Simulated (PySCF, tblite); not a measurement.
# C₁₄H₁₄B₇N₇: electronic excitations, NMR shifts

What do calculations give for the electronic excitations, NMR shifts of C₁₄H₁₄B₇N₇?

Computed with tblite 0.8.0 and PySCF 2.14.0 and routines of our own; the level stands in each step. Atoms count from 0.

### 1 The system as given

42 atoms, charge 0, multiplicity 1; geometry from: force field, distance geometry or constructed start.

### 2 Geometry optimisation with GFN2-xTB

What the job is given:

```
{"job": {"kind": "relax", "xc": "GFN2-xTB", "basis": "xTB"}, "charge": 0, "multiplicity": 1}
N     -1.855400     1.778000    -0.001600
C     -3.101900     2.497400    -0.006900
C     -4.331900     1.777500     0.001000
C     -4.337800     0.354200    -0.006200
C     -3.099700    -0.366400     0.003400
C     -1.863600     0.349300    -0.002600
N      3.093500     1.781500    -0.003300
B      1.858300     2.497500     0.001500
N      0.619200     1.777700    -0.000400
B      0.613700     0.349000     0.001600
N      1.852800    -0.366400    -0.002100
B      3.090900     0.347800    -0.000000
C     -5.579000    -0.364500     0.005000
C     -5.573400    -1.795800    -0.002700
C     -4.339300    -2.505100     0.000200
C     -3.100600    -1.794600     0.006300
N      5.570600     1.781700     0.000900
B      4.330700     2.491400    -0.001000
N      4.331200    -0.363400     0.002500
B      5.573000     0.350700     0.002700
B     -0.624200     2.498600     0.001500
C     -0.622800    -0.363700    -0.000200
C     -0.618500    -1.790600     0.006600
C      0.612300    -2.514500    -0.001500
C      1.855400    -1.792600     0.000900
N      3.087300    -2.511100     0.002500
B      4.332500    -1.792900    -0.000700
C     -1.860900    -2.509600     0.001200
H     -3.098100     3.665200    -0.002000
H     -5.236700     2.300200     0.003400
H      1.858500     3.665400    -0.001100
H     -6.478100     0.156100     0.000200
H     -6.589800    -2.380100    -0.001900
H     -4.335000    -3.551500     0.003700
H      6.472100     2.301600    -0.003300
H      4.332300     3.667000    -0.002900
H      6.582600    -0.235100    -0.004100
H     -0.621000     3.667300    -0.002600
H      0.617600    -3.554100    -0.000100
H      3.088600    -3.546800     0.001200
H      5.344900    -2.382500     0.003800
H     -1.854400    -3.555800     0.003700
```

Launch:

```bash
$ OMP_NUM_THREADS=2 python large_run.py task.json out
```

The driver reads the jobs from task.json and runs them one after another.

Standard output:

```text
step      E/eV     max force
  0   -1815.94142    4.342
  1   -1816.82693    2.090
  2   -1817.04678    1.412
  3   -1817.21952    1.038
  4   -1817.29483    0.917
  5   -1817.36162    0.445
  6   -1817.38548    0.308
  7   -1817.41044    0.339
  8   -1817.42437    0.251
  9   -1817.43514    0.217
 10   -1817.44347    0.160
 11   -1817.45115    0.167
 12   -1817.45635    0.130
 13   -1817.45930    0.091
 14   -1817.46116    0.080
 15   -1817.46241    0.072
 16   -1817.46311    0.046
 17   -1817.46352    0.036
 18   -1817.46384    0.033
 19   -1817.46419    0.037
 20   -1817.46454    0.036
 21   -1817.46487    0.035
 22   -1817.46517    0.037
 23   -1817.46545    0.036
 24   -1817.46568    0.033
 25   -1817.46587    0.028
 26   -1817.46604    0.024
 27   -1817.46619    0.024
 28   -1817.46631    0.021
 29   -1817.46642    0.022
 30   -1817.46649    0.018
```

Relaxation path:

```csv
step,energy from step 0 (eV),largest force (eV/Å)
0,0.0000,4.3419
1,-0.8855,2.0903
2,-1.1054,1.4120
3,-1.2781,1.0378
4,-1.3534,0.9172
5,-1.4202,0.4446
6,-1.4441,0.3074
7,-1.4690,0.3394
8,-1.4829,0.2513
9,-1.4937,0.2171
11,-1.5097,0.1671
12,-1.5149,0.1300
14,-1.5197,0.0801
16,-1.5217,0.0461
17,-1.5221,0.0368
19,-1.5228,0.0367
21,-1.5234,0.0340
22,-1.5237,0.0368
24,-1.5243,0.0326
26,-1.5246,0.0242
27,-1.5248,0.0242
28,-1.5249,0.0212
29,-1.5250,0.0215
30,-1.5251,0.0175
```

Distances of close pairs at the start and the end, largest changes first:

```csv
bond,before (Å),after (Å),change (Å)
C13–H32,1.172,1.081,-0.091
C1–H28,1.168,1.079,-0.088
B9–C21,1.427,1.512,+0.085
C1–C2,1.425,1.343,-0.082
C23–C24,1.438,1.362,-0.075
N0–C1,1.439,1.381,-0.058
C13–C14,1.423,1.370,-0.053
C3–C12,1.434,1.381,-0.053
```

The final coordinates are the input of the step that follows.

### 3 Electronic excitations: TDA LC-wPBE/6-31G*

What the job is given:

```
{"job": {"kind": "uv", "basis": "6-31G*", "grid": 1, "kgrid": 0, "vcut": 1.5, "nstates": 8, "ntriplets": 3, "tda": true, "delta": ["ip_vertical", "ea_vertical"], "pop": true, "xc": "LC-wPBE"}, "charge": 0, "multiplicity": 1}
N     -1.864935     1.722686    -0.000553
C     -3.081813     2.375253    -0.000954
C     -4.268592     1.747109    -0.000673
C     -4.344652     0.313201    -0.000039
C     -3.107155    -0.379672     0.000588
C     -1.887267     0.329064     0.000297
N      3.103461     1.805129    -0.000717
B      1.870468     2.532726    -0.000857
N      0.623707     1.829368    -0.000649
B      0.634627     0.391311     0.000087
N      1.864080    -0.346691     0.000338
B      3.117481     0.361927    -0.000037
C     -5.531719    -0.392829     0.000176
C     -5.512435    -1.789380     0.000894
C     -4.328539    -2.478764     0.001454
C     -3.087272    -1.802966     0.001413
N      5.556108     1.745304    -0.001426
B      4.360888     2.500528    -0.001353
N      4.354929    -0.375175     0.000272
B      5.597484     0.330365    -0.000524
B     -0.644149     2.476634    -0.001132
C     -0.677824    -0.359686     0.000586
C     -0.665430    -1.781408     0.001448
C      0.617708    -2.413196     0.001545
C      1.794101    -1.726116     0.001026
N      3.004892    -2.403382     0.001382
B      4.274983    -1.806030     0.001132
C     -1.858891    -2.481471     0.001816
H     -3.016445     3.452596    -0.001284
H     -5.185108     2.315703    -0.001019
H      1.881591     3.704352    -0.001044
H     -6.472261     0.138316    -0.000366
H     -6.449686    -2.328676     0.000924
H     -4.326741    -3.559581     0.002042
H      6.431984     2.245499    -0.002090
H      4.400588     3.672066    -0.001762
H      6.618855    -0.244562    -0.000540
H     -0.720962     3.644632    -0.002059
H      0.650597    -3.493794     0.002115
H      2.896468    -3.406606     0.002031
H      5.228363    -2.483505     0.001660
H     -1.855559    -3.562760     0.002474
```

Method: TDA LC-wPBE/6-31G*, vertical, gas phase, core orbitals frozen in the response, virtual orbitals cut by energy.

Standard output:

```text
start: PBE on a coarse grid of 36536 points
cycle   1  E = -1098.3402468099  dE =  5.120e+00  |g| = 1.073e+00  |ddm| = 8.182e+00
cycle   2  E = -1097.6798506781  dE =  6.604e-01  |g| = 1.883e+00  |ddm| = 3.243e+00
cycle   3  E = -1098.5145376521  dE = -8.347e-01  |g| = 6.295e-01  |ddm| = 2.657e+00
cycle   4  E = -1098.6329169124  dE = -1.184e-01  |g| = 1.977e-01  |ddm| = 9.935e-01
cycle   5  E = -1098.6426461472  dE = -9.729e-03  |g| = 7.390e-02  |ddm| = 2.933e-01
cycle   6  E = -1098.6437925087  dE = -1.146e-03  |g| = 3.563e-02  |ddm| = 1.170e-01
cycle   7  E = -1098.6441081241  dE = -3.156e-04  |g| = 1.186e-02  |ddm| = 5.330e-02
cycle   8  E = -1098.6441448973  dE = -3.677e-05  |g| = 4.110e-03  |ddm| = 1.779e-02
final grid: 161511 points
cycle   9  E = -1098.9491296785  dE = -3.230e-02  |g| = 7.384e-02  |ddm| = 1.077e+00
cycle  10  E = -1098.9521697340  dE = -3.040e-03  |g| = 2.952e-02  |ddm| = 1.842e-01
cycle  11  E = -1098.9526795118  dE = -5.098e-04  |g| = 2.161e-02  |ddm| = 5.914e-02
cycle  12  E = -1098.9528824242  dE = -2.029e-04  |g| = 4.461e-03  |ddm| = 3.713e-02
cycle  13  E = -1098.9528984979  dE = -1.607e-05  |g| = 2.265e-03  |ddm| = 1.031e-02
cycle  14  E = -1098.9529030668  dE = -4.569e-06  |g| = 8.951e-04  |ddm| = 5.914e-03
cycle  15  E = -1098.9529024828  dE =  5.839e-07  |g| = 2.977e-04  |ddm| = 1.848e-03
cycle  16  E = -1098.9529034581  dE = -9.753e-07  |g| = 1.663e-04  |ddm| = 8.138e-04
cycle  17  E = -1098.9529043734  dE = -9.153e-07  |g| = 5.939e-05  |ddm| = 5.989e-04
converged SCF energy = -1098.9529043734
Vertical ionisation energy (delta-SCF) = 6.2666 eV   <S^2> = 0.846

Static polarisability (au): isotropic 275.934, principal 91.528 280.672 455.600

Singlet excitations
state   eV       nm        f      main configurations
  1   3.8339    323.4   0.16143   H->L 0.57, H->L+1 0.29
  2   4.2711    290.3   0.37968   H->L+1 0.39, H->L 0.26, H-1->L 0.10
  3   4.5423    273.0   0.01019   H->L+2 0.64, H-1->L 0.20
  4   5.0706    244.5   1.00177   H-1->L 0.33, H-1->L+1 0.22, H->L+1 0.08
  5   5.4316    228.3   0.32860   H-1->L+1 0.48, H-1->L 0.19, H->L 0.08
  6   5.7969    213.9   0.15195   H-1->L+2 0.27, H->L+4 0.19, H->L+2 0.10
  7   5.9967    206.8   0.01131   H->L+3 0.26, H-1->L+2 0.15, H-2->L 0.11
  8   6.3210    196.1   0.22722   H-1->L+4 0.31, H->L+5 0.29, H->L+4 0.10

Triplet excitations (Tamm-Dancoff, eV): 2.4345 3.1064 3.2594
```

It took 2.5 min on 2 threads of Arm Neoverse N1, shared host; peak memory 1.7 GiB.

Frontier orbitals and where they lie:

```csv
orbital,eV,atoms
HOMO−4,-10.54,"C14 16 %, C2 15 %, N0 12 %"
HOMO−3,-10.36,"C5 16 %, C4 15 %, C1 11 %"
HOMO−2,-9.54,"C15 18 %, C12 17 %, C13 14 %"
HOMO−1,-8.08,"C23 19 %, C21 17 %, C24 8 %"
HOMO,-6.84,"C27 20 %, C12 13 %, C14 13 %"
LUMO,0.81,"C5 12 %, C3 12 %, C14 9 %"
LUMO+1,1.38,"C22 14 %, C15 12 %, C24 11 %"
LUMO+2,1.85,"C1 17 %, C2 14 %, B9 9 %"
LUMO+3,2.21,"B17 23 %, B19 22 %, B7 20 %"
```

With each of the 8 states as a Gaussian band of 0.4 eV half-width at 1/e, the curve within the window shown has maxima at 292 nm (ε 18,000), 241 nm (ε 48,000) L/(mol cm). Beyond the last state computed it falls off for lack of states. The curve at chosen wavelengths:

nm, ε (L/mol/cm) and a bar:
```
      187       5372 ###
      195      10344 ######
      203      11543 #######
      211      13718 ########
      218      19603 ############
      226      30842 ###################
      234      42923 ###########################
      242      47767 ##############################
      250      41523 ##########################
      258      29805 ###################
      265      21574 #############
      273      17528 ###########
      281      17502 ###########
      289      18315 ###########
      297      18085 ###########
      305      16580 ##########
      312      14632 #########
      320      12172 #######
      328       9760 ######
      336       7543 ####
      344       5598 ###
      352       3978 ##
      359       2846 #
      367       1865 #
      375       1174 
      383        713
```

Ground-state properties from the same run:

```csv
property,computed
dipole moment (D),1.67
polarisability (Å³),40.89
HOMO–LUMO gap (eV),7.65
−ε(HOMO) (eV),6.84
```

### 4 NMR shifts: GIAO PBE0/pcSseg-1

The job, as its differences from that of step 3:

```diff
@@ -1,2 +1,2 @@
-{"job": {"kind": "uv", "basis": "6-31G*", "grid": 1, "kgrid": 0, "vcut": 1.5, "nstates": 8, "ntriplets": 3, "tda": true, "delta": ["ip_vertical", "ea_vertical"], "pop": true, "xc": "LC-wPBE"}, "charge": 0, "multiplicity": 1}
+{"job": {"kind": "nmr", "basis": "pcSseg-1", "pop": false, "xc": "PBE0"}, "charge": 0, "multiplicity": 1}
 N     -1.864935     1.722686    -0.000553
```

Level: GIAO PBE0/pcSseg-1 NMR shielding, non-relativistic, gas phase.

Standard output:

```text
start: PBE on a coarse grid of 36536 points
cycle   1  E = -1097.7864488399  dE =  5.061e+00  |g| = 1.075e+00  |ddm| = 7.485e+00
cycle   2  E = -1097.1042685417  dE =  6.822e-01  |g| = 1.923e+00  |ddm| = 3.155e+00
cycle   3  E = -1097.9582993882  dE = -8.540e-01  |g| = 6.230e-01  |ddm| = 2.583e+00
cycle   4  E = -1098.0708970707  dE = -1.126e-01  |g| = 1.988e-01  |ddm| = 9.769e-01
cycle   5  E = -1098.0805268498  dE = -9.630e-03  |g| = 7.466e-02  |ddm| = 2.844e-01
cycle   6  E = -1098.0816773931  dE = -1.151e-03  |g| = 3.499e-02  |ddm| = 1.144e-01
cycle   7  E = -1098.0819604547  dE = -2.831e-04  |g| = 1.250e-02  |ddm| = 5.040e-02
cycle   8  E = -1098.0820016086  dE = -4.115e-05  |g| = 4.039e-03  |ddm| = 1.880e-02
final grid: 342283 points
cycle   9  E = -1098.3642372173  dE = -1.815e-02  |g| = 4.964e-02  |ddm| = 6.700e-01
cycle  10  E = -1098.3643908873  dE = -1.537e-04  |g| = 4.260e-02  |ddm| = 9.929e-02
cycle  11  E = -1098.3648051728  dE = -4.143e-04  |g| = 1.605e-02  |ddm| = 7.828e-02
cycle  12  E = -1098.3648697307  dE = -6.456e-05  |g| = 5.766e-03  |ddm| = 2.529e-02
cycle  13  E = -1098.3648776434  dE = -7.913e-06  |g| = 1.762e-03  |ddm| = 8.249e-03
cycle  14  E = -1098.3648803897  dE = -2.746e-06  |g| = 7.030e-04  |ddm| = 3.081e-03
cycle  15  E = -1098.3648790544  dE =  1.335e-06  |g| = 2.328e-04  |ddm| = 8.973e-04
cycle  16  E = -1098.3648770184  dE =  2.036e-06  |g| = 7.640e-05  |ddm| = 3.744e-04
converged SCF energy = -1098.3648770184

GIAO shielding tensors (ppm)
atom      isotropic    diamagn.    paramagn.     s11        s22        s33       span
  0 N       82.715     336.056    -253.341    -20.213     38.807    229.550    249.763
  1 C       45.463     245.619    -200.156    -50.584     60.998    125.975    176.559
  2 C       67.930     257.505    -189.575    -23.479     77.121    150.149    173.628
  3 C       48.685     245.376    -196.691    -41.015      7.352    179.720    220.735
  4 C       62.621     255.478    -192.858     -6.848      8.637    186.074    192.923
  5 C       38.105     249.379    -211.275    -56.242     24.131    146.425    202.667
  6 N      101.225     337.952    -236.727      4.913     24.100    274.663    269.750
  7 B       61.720     196.009    -134.288     43.948     45.422     95.791     51.843
  8 N       93.802     343.850    -250.048    -20.021     13.807    287.620    307.641
  9 B       74.269     203.824    -129.555     45.385     66.032    111.389     66.004
 10 N      114.852     349.811    -234.958     23.147     67.897    253.513    230.366
 11 B       77.348     198.173    -120.825     61.191     67.976    102.877     41.687
 12 C       68.844     245.184    -176.340    -18.991     61.523    164.000    182.991
 13 C       51.568     257.561    -205.993    -59.224     38.438    175.490    234.714
 14 C       60.122     241.223    -181.101    -32.860     54.295    158.931    191.790
 15 C       44.557     254.250    -209.693    -31.237    -17.701    182.609    213.845
 16 N      117.138     318.123    -200.985    -30.317    149.931    231.799    262.117
 17 B       66.577     193.913    -127.336     42.706     52.252    104.774     62.068
 18 N      113.133     335.874    -222.741     14.038     39.648    285.711    271.673
 19 B       68.329     191.813    -123.484     45.514     53.470    106.002     60.488
 20 B       68.084     198.991    -130.907     47.241     60.844     96.166     48.925
 21 C       73.751     268.922    -195.171      0.598     23.711    196.943    196.346
 22 C       40.907     255.521    -214.614    -50.187     -4.162    177.071    227.259
 23 C       89.000     256.206    -167.206     27.496    104.378    135.127    107.631
 24 C       38.228     252.944    -214.716    -54.450     45.951    123.185    177.635
 25 N      122.341     322.339    -199.998     31.025    158.789    177.209    146.184
 26 B       71.466     196.821    -125.355     50.727     57.712    105.960     55.234
 27 C       70.385     254.763    -184.378     -6.100     69.017    148.238    154.338
 28 H       24.172      28.344      -4.173     19.078     25.254     28.183      9.105
 29 H       25.063      30.336      -5.273     21.200     25.992     27.998      6.798
 30 H       25.815      32.403      -6.588     21.118     27.737     28.589      7.471
 31 H       24.629      29.673      -5.044     20.040     25.642     28.204      8.164
 32 H       23.979      25.716      -1.737     20.018     25.175     26.743      6.725
 33 H       24.077      31.168      -7.091     18.948     24.776     28.505      9.557
 34 H       25.337      19.461       5.875     20.668     25.283     30.059      9.391
 35 H       26.261      28.020      -1.760     22.348     28.003     28.430      6.082
 36 H       26.538      25.195       1.343     22.998     27.791     28.825      5.826
 37 H       25.993      33.824      -7.831     20.935     27.632     29.413      8.477
 38 H       25.730      37.699     -11.969     19.843     26.594     30.754     10.910
 39 H       25.261      32.581      -7.320     18.197     27.332     30.253     12.056
 40 H       26.656      28.045      -1.389     22.892     27.873     29.202      6.310
 41 H       24.314      37.431     -13.117     18.302     25.047     29.592     11.290
```

Wall time 2.6 min (2 threads of Arm Neoverse N1, shared host); peak memory 2 GiB.

Shifts follow as δ = σ(reference) − σ, with reference shieldings (ppm) from runs at the same level and on the same kind of geometry: 1H TMS 31.72, 13C TMS 186.9, 15N NH3 267.7, 11B BF3·OEt2 100.1. The references are single molecules in the gas phase, so shifts against H2O, NH3 or PH3 are not on the usual liquid scales.

```csv
atoms,environment,σ (ppm),δ (ppm)
C5,"carbon bonded to 2 C, N",38.1,148.8
C24,"carbon bonded to C, 2 N",38.2,148.7
C22,carbon bonded to 3 C,40.9,146.0
C15,carbon bonded to 3 C,44.6,142.4
C1,"carbon bonded to C, N, H",45.5,141.5
C3,carbon bonded to 3 C,48.7,138.2
C13,"carbon bonded to 2 C, H",51.6,135.4
C14,"carbon bonded to 2 C, H",60.1,126.8
C4,carbon bonded to 3 C,62.6,124.3
C2,"carbon bonded to 2 C, H",67.9,119.0
C12,"carbon bonded to 2 C, H",68.8,118.1
C27,"carbon bonded to 2 C, H",70.4,116.5
C21,"carbon bonded to 2 C, B",73.8,113.2
C23,"carbon bonded to 2 C, H",89.0,97.9
H32,hydrogen on a carbon bonded to 2 C,23.98,7.74
H33,hydrogen on a carbon bonded to 2 C,24.08,7.64
H28,"hydrogen on a carbon bonded to C, N",24.17,7.55
H41,hydrogen on a carbon bonded to 2 C,24.31,7.40
H31,hydrogen on a carbon bonded to 2 C,24.63,7.09
H29,hydrogen on a carbon bonded to 2 C,25.06,6.65
H39,"hydrogen on a nitrogen bonded to C, B",25.26,6.46
H34,hydrogen on a nitrogen bonded to 2 B,25.34,6.38
H38,hydrogen on a carbon bonded to 2 C,25.73,5.99
H30,hydrogen on a boron bonded to 2 N,25.81,5.90
H37,hydrogen on a boron bonded to 2 N,25.99,5.72
H35,hydrogen on a boron bonded to 2 N,26.26,5.46
H36,hydrogen on a boron bonded to 2 N,26.54,5.18
H40,hydrogen on a boron bonded to 2 N,26.66,5.06
N0,"nitrogen bonded to 2 C, B",82.7,185.0
N8,nitrogen bonded to 3 B,93.8,173.9
N6,nitrogen bonded to 3 B,101.2,166.5
N18,nitrogen bonded to 3 B,113.1,154.6
N10,"nitrogen bonded to C, 2 B",114.9,152.9
N16,"nitrogen bonded to 2 B, H",117.1,150.6
N25,"nitrogen bonded to C, B, H",122.3,145.4
B7,"boron bonded to 2 N, H",61.7,38.3
B17,"boron bonded to 2 N, H",66.6,33.5
B20,"boron bonded to 2 N, H",68.1,32.0
B19,"boron bonded to 2 N, H",68.3,31.7
B26,"boron bonded to 2 N, H",71.5,28.6
```

Ring of atoms N0, C1, C2, C3, C4, C5: NICS(0) 4.7, NICS(1) 0.0, NICS(1)zz 6.5 ppm.

Ring of atoms N0, C5, N8, B9, B20, C21: NICS(0) -0.4, NICS(1) -3.0, NICS(1)zz -2.3 ppm.

Ring of atoms C3, C4, C12, C13, C14, C15: NICS(0) -6.6, NICS(1) -9.8, NICS(1)zz -22.8 ppm.

### 5 Outcome

```
                                   quantity                                                                                                value
            lowest singlet (LC-wPBE/6-31G*)                                                                          3.83 eV (323 nm), f = 0.161
   brightest single state of those computed                                                                          state 4, 5.07 eV, f = 1.002
                             lowest triplet                                                                                              2.43 eV
     13C shifts against TMS (PBE0/pcSseg-1)  148.8, 148.7, 146.0, 142.4, 141.5, 138.2, 135.4, 126.8, 124.3, 119.0, 118.1, 116.5, 113.2, 97.9 ppm
      1H shifts against TMS (PBE0/pcSseg-1)               7.74, 7.64, 7.55, 7.40, 7.09, 6.65, 6.46, 6.38, 5.99, 5.90, 5.72, 5.46, 5.18, 5.06 ppm
     15N shifts against NH3 (PBE0/pcSseg-1)                                                  185.0, 173.9, 166.5, 154.6, 152.9, 150.6, 145.4 ppm
11B shifts against BF3·OEt2 (PBE0/pcSseg-1)                                                         38.3, 33.5, 32.0, 31.7, 28.6, 25.8, 22.7 ppm
```

**Reading.** The lowest singlet, at 3.83 eV, is HOMO→LUMO 0.57, HOMO→LUMO+1 0.29 and is bright; of the 8 states computed, the strongest absorption comes from state 4 at 5.07 eV. The lowest triplet lies 1.40 eV below the lowest singlet. At PBE0/pcSseg-1: The largest span, 308 ppm, is at N8, where the paramagnetic term is -250 ppm. NICS(1)zz of -23 ppm above the planar ring from C3 marks a diatropic (aromatic) ring current.
